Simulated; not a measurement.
The system is Ba2Tl5V3O12.

```
CELL_PARAMETERS angstrom
6.54548 0.00000 0.00000
0.00000 6.54548 0.00000
0.00000 0.00000 13.57484
ATOMIC_POSITIONS crystal
Ba 0.50000 0.00000 0.56322
Ba 0.00000 0.50000 0.43678
V 0.00000 0.00000 0.50000
V 0.00000 0.00000 0.00000
V 0.50000 0.50000 0.50000
Tl 0.50000 0.00000 0.02980
Tl 0.00000 0.50000 0.68840
Tl 0.00000 0.50000 0.97020
Tl 0.50000 0.00000 0.31160
Tl 0.50000 0.50000 0.00000
O 0.81622 0.88853 0.42632
O 0.88853 0.18378 0.57368
O 0.11147 0.81622 0.57368
O 0.18378 0.11147 0.42632
O 0.82276 0.85849 0.93300
O 0.85849 0.17724 0.06700
O 0.14151 0.82276 0.06700
O 0.17724 0.14151 0.93300
O 0.68323 0.61113 0.57410
O 0.61113 0.31677 0.42590
O 0.38887 0.68323 0.42590
O 0.31677 0.38887 0.57410
```

The cell was built by a generator and needn't be a form met in nature.

```yaml
Program: an electronic-structure code
Task: relaxation of cell and atoms
Functional: PBE
Dispersion: D4
Potentials_or_basis: built-in PAW
Cutoff: "420 eV (not typed: the program's choice for these potentials)"
k_mesh: 3 × 3 × 2
Occupations: fermi-dirac, width 0.05 eV
Spin: collinear spin, ferromagnetic start
Starting_moments: "[0.0, 0.0, 2.0, 2.0, 2.0, 0.0, 0.0, 0.0, 0.0, 0.0, 0.0, 0.0, 0.0, 0.0, 0.0, 0.0, 0.0, 0.0, 0.0, 0.0, 0.0, 0.0] μB"
```

At the start: volume 26.44 Å³/atom.

Q: How do energy, volume and symmetry change on relaxing?

A: It ends after 19 steps and the volume is 21.43 Å³/atom (-18.9 %); space group P-4 (No. 81, to 0.05 Å); moment 0.00 μB per cell.

Step by step:
```csv
step,energy change (eV),largest force (eV/Å),volume (Å³)
1,0.0000,0.1040,581.59
2,-0.0736,0.0660,564.82
3,-0.1227,0.1605,550.68
4,-0.1629,0.2632,542.67
5,-0.2425,0.1923,529.26
6,-0.3168,0.1240,519.70
7,-0.3808,0.4467,504.17
8,-0.4758,0.1332,489.08
9,-0.5011,0.0454,484.68
10,-0.5097,0.0331,481.53
11,-0.5124,0.0187,480.71
12,-0.5140,0.0022,480.04
13,-0.4569,0.0021,480.04
14,-0.4784,0.0413,471.60
15,-0.4773,0.0306,473.05
16,-0.4784,0.0029,472.62
17,-0.4669,0.0028,472.62
18,-0.4696,0.0046,471.41
19,-0.4673,0.0046,471.41
```

Final structure:
```
CELL_PARAMETERS angstrom
6.50242 0.00000 0.00000
0.00000 6.50242 0.00000
0.00000 0.00000 11.14926
ATOMIC_POSITIONS crystal
Ba 0.50000 0.00000 0.57080
Ba 0.00000 0.50000 0.42920
V 0.00000 0.00000 0.50000
V 0.00000 0.00000 0.00000
V 0.50000 0.50000 0.50000
Tl 0.50000 0.00000 0.93644
Tl 0.00000 0.50000 0.73317
Tl 0.00000 0.50000 0.06356
Tl 0.50000 0.00000 0.26683
Tl 0.50000 0.50000 0.00000
O 0.81995 0.88162 0.41012
O 0.88162 0.18005 0.58988
O 0.11838 0.81995 0.58988
O 0.18005 0.11838 0.41012
O 0.86188 0.81559 0.92103
O 0.81559 0.13812 0.07897
O 0.18441 0.86188 0.07897
O 0.13812 0.18441 0.92103
O 0.67919 0.61635 0.59131
O 0.61635 0.32081 0.40869
O 0.38365 0.67919 0.40869
O 0.32081 0.38365 0.59131
```

Caveat: the volume moved by over 15 %; the plane-wave basis is chosen anew once the cell has moved, so the energies of steps on either side of that aren't comparable; the pressure holds a Pulay correction of +0.3 GPa for the finite cutoff; the starting moments weren't kept.

The PBE+D4 cell relaxation behind this (22 atoms in its input) needed 4.7 min on 8 threads of Intel Xeon at 2.8 GHz (Skylake/Cascade Lake), with a peak memory of 3.2 GiB. Command: `dft run input.yaml --threads 8 --pin off --max-ram 20480MiB --backend cpu --events-out ev --progress --plain --runs-dir out`. The host was shared with other jobs. The program was a development build.
